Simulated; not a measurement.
Run this with the program through its Python package and show what comes out.

The script, `basis.py`:
```python
'''Basis-set convergence for CaCl(+).'''

from dataclasses import dataclass
import warnings

import dft


@dataclass(frozen=True)
class Options:
    method: str = 'mp2'
    charge: int = 1


cfg = Options()

warnings.simplefilter('ignore', dft.DeckWarning)

geometry_ang = [
    ('Ca', (0.0, 0.0, 0.0)),
    ('Cl', (0.0, 0.0, 2.66)),
]
cacl = dft.Crystal.molecule()
for symbol, xyz in geometry_ang:
    cacl = cacl.atom(symbol, xyz)

base = (
    cacl.calculation()
    .correlation(cfg.method)
    .charge(cfg.charge)
    .spin('collinear', total=2)
)

energies = {}
for basis in ['STO-3G', '6-31G', '6-31G*', 'def2-SVP', 'def2-SVPD', 'def2-TZVP', 'def2-TZVPP']:
    summary = base.basis(gaussian=basis).run(threads=1, pin='off').report
    size = summary['n_frozen'] + summary['n_occupied'][0] + summary['n_virtual'][0]
    energies[basis] = (summary['reference_energy_ev'] / 27.211386246, summary['free_energy_ev'] / 27.211386246)
    print(f'{basis:14s} {size:4d} orbitals  reference {energies[basis][0]:14.6f} Ha  total {energies[basis][1]:14.6f} Ha')

last = energies['def2-TZVPP'][1]
for basis, (_, total) in energies.items():
    print(f'{basis:14s} lies {27.211386 * (total - last):9.4f} eV above def2-TZVPP')
```

Output of `python basis.py`:
```text
STO-3G           22 orbitals  reference   -1124.385339 Ha  total   -1124.390847 Ha
6-31G            42 orbitals  reference   -1135.951906 Ha  total   -1136.125685 Ha
6-31G*           54 orbitals  reference   -1135.961071 Ha  total   -1136.216998 Ha
def2-SVP         42 orbitals  reference   -1135.790015 Ha  total   -1136.000533 Ha
def2-SVPD        54 orbitals  reference   -1135.795190 Ha  total   -1136.017967 Ha
def2-TZVP        73 orbitals  reference   -1136.029993 Ha  total   -1136.364130 Ha
def2-TZVPP       78 orbitals  reference   -1136.030094 Ha  total   -1136.367423 Ha
STO-3G         lies  325.8992 eV above def2-TZVPP
6-31G          lies    6.5780 eV above def2-TZVPP
6-31G*         lies    4.0933 eV above def2-TZVPP
def2-SVP       lies    9.9836 eV above def2-TZVPP
def2-SVPD      lies    9.5092 eV above def2-TZVPP
def2-TZVP      lies    0.0896 eV above def2-TZVPP
def2-TZVPP     lies    0.0000 eV above def2-TZVPP
```

The input holds a mistake (the spin state is higher than the ground state's), so what it prints is no property of CaCl. The geometry is a force-field or estimated start, not a minimum of this method, and the last set is no limit. Much of the fall in a total is atomic energy, which cancels in bond and reaction energies. Totals across families of basis sets mostly measure their core functions. The spin state was assumed, and another may lie lower. Timing: 12 s on 1 thread of AMD EPYC 7B13 (Zen 3), on a shared host, peak memory 0.21 GiB.
